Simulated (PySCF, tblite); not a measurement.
# C₇H₇BO: geometry, infrared bands and NMR shifts

What infrared bands and NMR shifts should C₇H₇BO (`B/C(C#C)=C(\C#C)OC`) show?

Programs: tblite 0.8.0 and PySCF 2.14.0, with density-fitted response routines of our own. Each step states its level of theory. These are calculated values for one molecule in the gas phase, unless marked as measured. Atoms count from 0, in the outputs and in this text.

## 1. Starting geometry

16 atoms, charge 0, multiplicity 1; geometry from: force field or distance geometry start.

Bonds of the start (Å): B0–C1 1.59, C1–C2 1.43, C2–C3 1.22, C1–C4 1.35, C4–C5 1.45, C5–C6 1.20, C4–O7 1.40, O7–C8 1.43, B0–H9 1.18, B0–H10 1.17, C3–H11 1.05, C6–H12 1.06, C8–H13 1.11, C8–H14 1.10, C8–H15 1.10.

## 2. Relaxing the molecule with GFN2-xTB

The job: settings as JSON, then the geometry in Å.

```
{"job": {"kind": "relax", "xc": "GFN2-xTB", "basis": "xTB"}, "charge": 0, "multiplicity": 1}
B      2.499800     0.223200     0.312700
C      0.970900     0.664700     0.248900
C      0.703300     2.038600     0.563300
C      0.457500     3.205100     0.803200
C     -0.034400    -0.181600    -0.040800
C      0.208100    -1.577100    -0.359300
C      0.414400    -2.734200    -0.617200
O     -1.341400     0.318800    -0.063500
C     -2.481700    -0.485500    -0.376600
H      2.819300    -0.885100     0.087200
H      3.320800     1.016200     0.588800
H      0.247400     4.208400     1.034400
H      0.584800    -3.754700    -0.828800
H     -3.393300     0.147600    -0.325000
H     -2.584000    -1.304500     0.355000
H     -2.399100    -0.891000    -1.393700
```

The run is started by

```bash
> OMP_NUM_THREADS=1 python probes_run.py task.json out
```

One launch serves the whole session: the jobs run in the order shown.

Log:

```text
step      E/eV     max force
  0    -644.16049    2.370
  1    -644.20879    3.171
  2    -644.24049    2.179
  3    -644.29371    0.675
  4    -644.31499    0.535
  5    -644.33743    1.691
  6    -644.35003    1.233
  7    -644.36044    0.211
  8    -644.36420    0.165
  9    -644.36955    0.344
 10    -644.37190    0.230
 11    -644.37402    0.141
 12    -644.37583    0.176
 13    -644.37784    0.225
 14    -644.37959    0.154
 15    -644.38092    0.079
 16    -644.38182    0.116
 17    -644.38261    0.142
 18    -644.38355    0.112
 19    -644.38475    0.116
 20    -644.38615    0.094
 21    -644.38752    0.109
 22    -644.38874    0.109
 23    -644.38991    0.100
 24    -644.39114    0.084
 25    -644.39218    0.101
 26    -644.39282    0.066
 27    -644.39321    0.050
 28    -644.39353    0.060
 29    -644.39383    0.068
 30    -644.39407    0.048
 31    -644.39425    0.037
 32    -644.39437    0.038
 33    -644.39448    0.034
 34    -644.39458    0.029
 35    -644.39467    0.022
 36    -644.39475    0.022
 37    -644.39482    0.029
 38    -644.39486    0.026
 39    -644.39491    0.020
 40    -644.39496    0.022
 41    -644.39501    0.024
 42    -644.39504    0.018
 43    -644.39507    0.015
 44    -644.39509    0.016
 45    -644.39513    0.026
 46    -644.39517    0.030
 47    -644.39522    0.024
 48    -644.39527    0.019
 49    -644.39529    0.013
 50    -644.39530    0.009
```

Relaxation path: (not every step is listed)

```
step  energy from step 0 (eV)  largest force (eV/Å)
   0                   0.0000                2.3697
   1                  -0.0483                3.1710
   2                  -0.0800                2.1786
   3                  -0.1332                0.6752
   4                  -0.1545                0.5352
   5                  -0.1769                1.6912
   6                  -0.1895                1.2334
   7                  -0.2000                0.2109
   8                  -0.2037                0.1653
  11                  -0.2135                0.1407
  14                  -0.2191                0.1541
  17                  -0.2221                0.1424
  20                  -0.2257                0.0938
  23                  -0.2294                0.0999
  26                  -0.2323                0.0659
  29                  -0.2333                0.0681
  32                  -0.2339                0.0384
  35                  -0.2342                0.0225
  38                  -0.2344                0.0259
  41                  -0.2345                0.0239
  44                  -0.2346                0.0159
  45                  -0.2346                0.0256
  46                  -0.2347                0.0300
  47                  -0.2347                0.0239
  48                  -0.2348                0.0186
  49                  -0.2348                0.0126
  50                  -0.2348                0.0091
```

Close pairs (by a distance rule), those that changed most:

```
  bond  before (Å)  after (Å)  change (Å)
 B0–C1       1.593      1.531      -0.062
 C4–O7       1.400      1.353      -0.046
 C4–C5       1.452      1.414      -0.037
 C1–C4       1.346      1.374      +0.029
 O7–C8       1.430      1.407      -0.024
C8–H13       1.111      1.089      -0.022
 C1–C2       1.435      1.416      -0.018
 C2–C3       1.216      1.202      -0.014
```

The final coordinates are the input of the step that follows.

## 3. Infrared spectrum with GFN2-xTB

The job: settings as JSON, then the geometry in Å.

```
{"job": {"kind": "ir", "xc": "GFN2-xTB", "basis": "xTB"}, "charge": 0, "multiplicity": 1}
B      2.462636     0.234573     0.312290
C      1.002111     0.690864     0.268107
C      0.678142     2.039288     0.555700
C      0.435118     3.189372     0.804625
C     -0.043686    -0.145623    -0.040504
C      0.164982    -1.511172    -0.343840
C      0.249027    -2.680230    -0.613960
O     -1.305994     0.342525    -0.055392
C     -2.359082    -0.533706    -0.374409
H      2.735828    -0.878526     0.076116
H      3.297831     1.007066     0.584025
H      0.226308     4.193815     1.023255
H      0.384873    -3.695616    -0.841447
H     -3.267717     0.064184    -0.329087
H     -2.425260    -1.357678     0.343056
H     -2.242716    -0.950192    -1.379945
```

Log:

```text
mode    cm-1     km/mol
  1      71.0      0.25
  2     105.6      3.68
  3     109.0      0.48
  4     145.7      0.34
  5     154.8      0.31
  6     216.1      1.36
  7     216.9      0.52
  8     226.5      0.42
  9     277.0      0.34
 10     328.5      2.92
 11     376.8      0.48
 12     452.3      1.66
 13     469.4      0.24
 14     537.4      4.94
 15     563.5      0.64
 16     647.6      0.23
 17     651.8     30.67
 18     669.4     36.94
 19     674.7     12.71
 20     713.5     26.52
 21     811.4      7.14
 22     817.6    150.87
 23     978.9     12.22
 24    1085.1     33.46
 25    1126.1      2.00
 26    1150.0     33.22
 27    1165.7     12.52
 28    1252.9    302.43
 29    1268.2    188.36
 30    1406.8      1.62
 31    1462.3      7.71
 32    1472.5     10.89
 33    1511.0    245.99
 34    2223.1      8.42
 35    2248.4      1.02
 36    2636.0    148.70
 37    2670.2    126.72
 38    2943.4     34.27
 39    2959.3     34.87
 40    3034.6     11.36
 41    3391.2     13.16
 42    3393.7      1.81
```

The strongest bands and the atoms that carry them (share of the mass-weighted mode):

```
cm⁻¹  km/mol                       atoms
 669    36.9          H12 49 %, H11 20 %
 818   150.9  H10 35 %, H9 33 %, B0 27 %
1253   302.4            C4 58 %, O7 26 %
1268   188.4            C1 48 %, B0 26 %
1511   246.0            C4 51 %, C1 45 %
2636   148.7           H9 60 %, H10 36 %
2670   126.7  H10 56 %, H9 33 %, B0 11 %
2959    34.9          H14 48 %, H15 48 %
```

## 4. Shielding tensors: PBE0/pcSseg-1

The job, as its differences from that of step 3:

```diff
@@ -1,2 +1,2 @@
-{"job": {"kind": "ir", "xc": "GFN2-xTB", "basis": "xTB"}, "charge": 0, "multiplicity": 1}
+{"job": {"kind": "nmr", "xc": "PBE0", "basis": "pcSseg-1"}, "charge": 0, "multiplicity": 1}
 B      2.462636     0.234573     0.312290
```

Level: GIAO PBE0/pcSseg-1 NMR shielding, non-relativistic, gas phase.

Log:

```text
coarse grid: 14120 points
cycle   1  E = -370.1892840078  dE =  1.399e+00  |g| = 6.250e-01  |ddm| = 4.005e+00
cycle   2  E = -370.1114646048  dE =  7.782e-02  |g| = 8.634e-01  |ddm| = 1.618e+00
cycle   3  E = -370.2742832447  dE = -1.628e-01  |g| = 1.548e-01  |ddm| = 9.612e-01
cycle   4  E = -370.2791818936  dE = -4.899e-03  |g| = 8.812e-02  |ddm| = 2.200e-01
cycle   5  E = -370.2809040031  dE = -1.722e-03  |g| = 2.915e-02  |ddm| = 8.147e-02
cycle   6  E = -370.2810996867  dE = -1.957e-04  |g| = 7.878e-03  |ddm| = 3.300e-02
cycle   7  E = -370.2811140789  dE = -1.439e-05  |g| = 3.506e-03  |ddm| = 1.092e-02
cycle   8  E = -370.2811169374  dE = -2.859e-06  |g| = 6.626e-04  |ddm| = 4.010e-03
final grid: 138480 points
cycle   9  E = -370.3475910764  dE = -3.714e-05  |g| = 1.099e-02  |ddm| = 7.681e-02
cycle  10  E = -370.3475551740  dE =  3.590e-05  |g| = 1.785e-02  |ddm| = 2.399e-02
cycle  11  E = -370.3476135404  dE = -5.837e-05  |g| = 2.510e-03  |ddm| = 1.667e-02
cycle  12  E = -370.3476149846  dE = -1.444e-06  |g| = 5.850e-04  |ddm| = 2.733e-03
cycle  13  E = -370.3476150639  dE = -7.938e-08  |g| = 2.181e-04  |ddm| = 7.190e-04
cycle  14  E = -370.3476150739  dE = -9.992e-09  |g| = 8.982e-05  |ddm| = 2.233e-04
cycle  15  E = -370.3476150759  dE = -2.016e-09  |g| = 2.951e-05  |ddm| = 1.061e-04
cycle  16  E = -370.3476150761  dE = -2.046e-10  |g| = 8.246e-06  |ddm| = 2.852e-05
converged SCF energy = -370.3476150761

GIAO shielding tensors (ppm)
atom      isotropic    diamagn.    paramagn.     s11        s22        s33       span
  0 B       31.715     187.826    -156.111    -18.948    -11.558    125.652    144.600
  1 C       63.497     259.079    -195.581    -26.142     51.882    164.753    190.895
  2 C       99.681     246.652    -146.971     -1.215      2.395    297.864    299.080
  3 C       86.684     260.413    -173.729     39.425     48.606    172.022    132.597
  4 C       11.266     250.349    -239.083    -81.076     24.521     90.352    171.428
  5 C      106.222     256.628    -150.407     10.952     13.630    294.083    283.131
  6 C       79.478     259.585    -180.107     23.966     39.780    174.687    150.721
  7 O      171.832     397.588    -225.756     13.563    215.782    286.152    272.589
  8 C      128.546     243.085    -114.539    103.864    104.509    177.265     73.402
  9 H       24.587      28.735      -4.148     18.628     25.974     29.160     10.532
 10 H       24.910      27.830      -2.920     19.901     26.855     27.972      8.071
 11 H       28.239      34.781      -6.542     24.896     25.506     34.316      9.420
 12 H       27.930      33.925      -5.996     24.449     25.129     34.211      9.762
 13 H       27.478      27.254       0.225     23.478     26.086     32.870      9.392
 14 H       27.571      27.914      -0.343     24.051     25.934     32.728      8.677
 15 H       27.567      27.913      -0.346     24.041     25.949     32.711      8.671
```

Run time: 36 s. Hardware: 1 thread of Arm Neoverse V2, shared host; peak memory 0.84 GiB.

The references, computed at this level on geometries of the same kind, shield at (ppm): 1H TMS 31.72, 13C TMS 186.9, 17O H2O 336.1, 11B BF3·OEt2 100.1. Their shielding less the atom's gives the shift. The references are single molecules in the gas phase, so shifts against H2O, NH3, PH3, H3PO4 or CFCl3 are not on the usual liquid scales and can be off by tens of ppm. Atoms listed in one row are averaged.

```
        atoms                                    environment  σ (ppm)  δ (ppm)  δ scaled to CDCl3
           C4                   alkene carbon bearing oxygen     11.3    175.7              169.5
           C1  β carbon of an enol-ether or enamine type C=C     63.5    123.4              118.6
           C6                         terminal alkyne carbon     79.5    107.4              103.0
           C3                         terminal alkyne carbon     86.7    100.2               95.9
           C2                                  alkyne carbon     99.7     87.2               83.2
           C5                                  alkyne carbon    106.2     80.7               76.9
           C8                      methyl carbon bonded to O    128.5     58.4               55.1
      H9, H10                hydrogen on a boron bonded to C    24.75     6.97                  –
H13, H14, H15        hydrogen on a methyl carbon bonded to O    27.54     4.18               4.04
          H12           hydrogen on a terminal alkyne carbon    27.93     3.79               3.68
          H11           hydrogen on a terminal alkyne carbon    28.24     3.48               3.38
           B0                         boron bonded to C, 2 H     31.7     68.4                  –
           O7                                   ether oxygen    171.8    164.2                  –
```

The scaled column applies a straight-line fit of computed shieldings to shifts measured in CDCl3 (root-mean-square error 0.16 ppm for H, 1.9 ppm for C).

Charges from the same density, by scheme (e):

```
atoms  Mulliken    IAO  Hirshfeld  ESP fit
   B0      0.34   0.00       0.11     0.23
   C1     -0.53  -0.19      -0.09    -0.16
   C2      0.46  -0.01      -0.05     0.02
   C3     -0.45  -0.25      -0.12    -0.45
   C4      0.31   0.26       0.12     0.32
   C5      0.25  -0.05      -0.03     0.00
   C6     -0.31  -0.18      -0.06    -0.38
   O7     -0.44  -0.28      -0.07    -0.20
   C8     -0.04  -0.21      -0.03    -0.17
```

Mayer bond orders: B0–C1 1.07, C1–C2 1.12, C2–C3 2.30, C1–C4 1.51, C4–C5 1.00, C5–C6 2.35, C4–O7 1.11, O7–C8 0.88.

The fields below are evaluated on a grid from the run's orbitals.

Frontier orbitals at PBE0/pcSseg-1, with the share of their density that lies nearest to each atom:

```
orbital  energy (eV)                                   lies on
   HOMO        -6.52  C3 25 %; C1 20 %; C2, C4 about 12 % each
   LUMO        -2.35                 C4 23 %; B0 21 %; C6 14 %
```

ELF in a plane through or near 14 of the atoms.

Ten even steps from '0' (0.00) to '9' (1.00):
```
0000000000000000000000000000
0000000000000000000000000000
0000000000000000011000000000
0000021000000000899820000000
0001798311000000999960000000
0005999855300220799930000000
0003999567502786444410000000
0000376958721852812530000000
0000257856440477435410000000
0000146754977324100000000000
0000012347638537643100000000
0000000004835467268751000000
0000027984374036383562000000
0000199993827206853698300000
0000089997699901667999700000
0000028963899910124999400000
0000000211599910000363000000
0000000000035200000000000000
0000000000000000000000000000
0000000000000000000000000000
```
The map spans 12.6 Å across and 10.7 Å up, centred on the molecule. Atoms in the plane (x, y in Å): B0 (-1.6, -1.9), C1 (-1.2, -0.4), C2 (-2.1, 0.6), C3 (-3.0, 1.5), C4 (0.1, 0.0), C5 (1.2, -1.0), C6 (2.1, -1.8), O7 (0.5, 1.3), C8 (1.8, 1.6), H9 (-0.9, -2.7), H10 (-2.8, -2.1), H11 (-3.7, 2.3), H12 (2.9, -2.5), H13 (1.9, 2.7).

log10 of the density (e/Å³) in the same plane.

Values, 10 rows by 14 columns:
```
-4.0 -4.0 -4.0 -4.0 -4.0 -4.0 -4.0 -4.0 -4.0 -4.0 -4.0 -4.0 -4.0 -4.0
-4.0 -4.0 -3.7 -3.3 -3.4 -4.0 -4.0 -3.8 -2.7 -2.5 -3.2 -4.0 -4.0 -4.0
-4.0 -3.5 -1.9 -1.3 -1.7 -2.3 -3.0 -2.3 -1.0 -0.5 -1.7 -3.5 -4.0 -4.0
-4.0 -2.9 -0.9  0.3 -0.1 -1.0 -1.2 -0.1 -0.1  0.3 -1.0 -2.8 -4.0 -4.0
-4.0 -3.2 -1.6 -0.4  0.4  0.1 -0.7  0.5 -0.2 -0.3 -1.1 -2.7 -4.0 -4.0
-4.0 -3.9 -2.3 -1.5 -0.5  0.2  0.3  1.0 -0.2 -0.8 -1.6 -2.8 -4.0 -4.0
-4.0 -4.0 -2.7 -1.3 -0.4  0.1 -0.5 -0.6  0.5  0.5 -0.5 -2.1 -3.6 -4.0
-4.0 -4.0 -2.6 -1.2 -0.2 -0.2  0.0 -1.3 -0.9 -0.2  0.1 -1.7 -3.5 -4.0
-4.0 -4.0 -3.3 -2.5 -1.9 -1.4 -1.1 -2.0 -2.3 -1.9 -1.8 -2.8 -4.0 -4.0
-4.0 -4.0 -4.0 -4.0 -3.6 -3.1 -3.1 -3.5 -4.0 -4.0 -4.0 -4.0 -4.0 -4.0
```
The map spans 12.6 Å across and 10.7 Å up, centred on the molecule. Atoms in the plane (x, y in Å): B0 (-1.6, -1.9), C1 (-1.2, -0.4), C2 (-2.1, 0.6), C3 (-3.0, 1.5), C4 (0.1, 0.0), C5 (1.2, -1.0), C6 (2.1, -1.8), O7 (0.5, 1.3), C8 (1.8, 1.6), H9 (-0.9, -2.7), H10 (-2.8, -2.1), H11 (-3.7, 2.3), H12 (2.9, -2.5), H13 (1.9, 2.7).

On the surface of density 0.002 e/bohr³ the electrostatic potential runs from -1.29 V near O7 to 1.82 V near H12.

## 5. Results

| quantity | value |
| --- | --- |
| strongest single infrared mode (GFN2-xTB) | 1253 cm⁻¹, 302 km/mol |
| zero-point energy (GFN2-xTB) | 69.5 kcal/mol |
| 13C shifts against TMS (PBE0/pcSseg-1) | 175.7, 123.4, 107.4, 100.2, 87.2, 80.7, 58.4 ppm |
| 1H shifts against TMS (PBE0/pcSseg-1, means over atoms taken as alike) | 6.97, 4.18, 3.79, 3.48 ppm |
| 11B shifts against BF3·OEt2 (PBE0/pcSseg-1) | 68.4 ppm |
| 17O shifts against H2O (PBE0/pcSseg-1) | 164.2 ppm |
| surface potential, least and greatest | -1.29 V and 1.82 V |

What this shows: Relaxing lowered the energy by 0.235 eV in 50 steps; the close pair that moved most is B0–C1, from 1.593 to 1.531 Å. No mode is imaginary among the 42: a minimum at this level. The strongest single mode, at 1253 cm⁻¹, moves mainly C4. Unscaled tight-binding wavenumbers are off by several per cent, some by more. Its intensities can rank the bands wrongly. C4 (alkene carbon bearing oxygen) lies farthest downfield among carbon, at 175.7 ppm; an sp2 carbon further deshielded by the attached heteroatom. At PBE0/pcSseg-1: The largest span, 299 ppm, is at C2, where the paramagnetic term is -147 ppm. By nearest atom (PBE0/pcSseg-1), the HOMO sits on C3 25 %; C1 20 % and the LUMO on C4 23 %; B0 21 %.
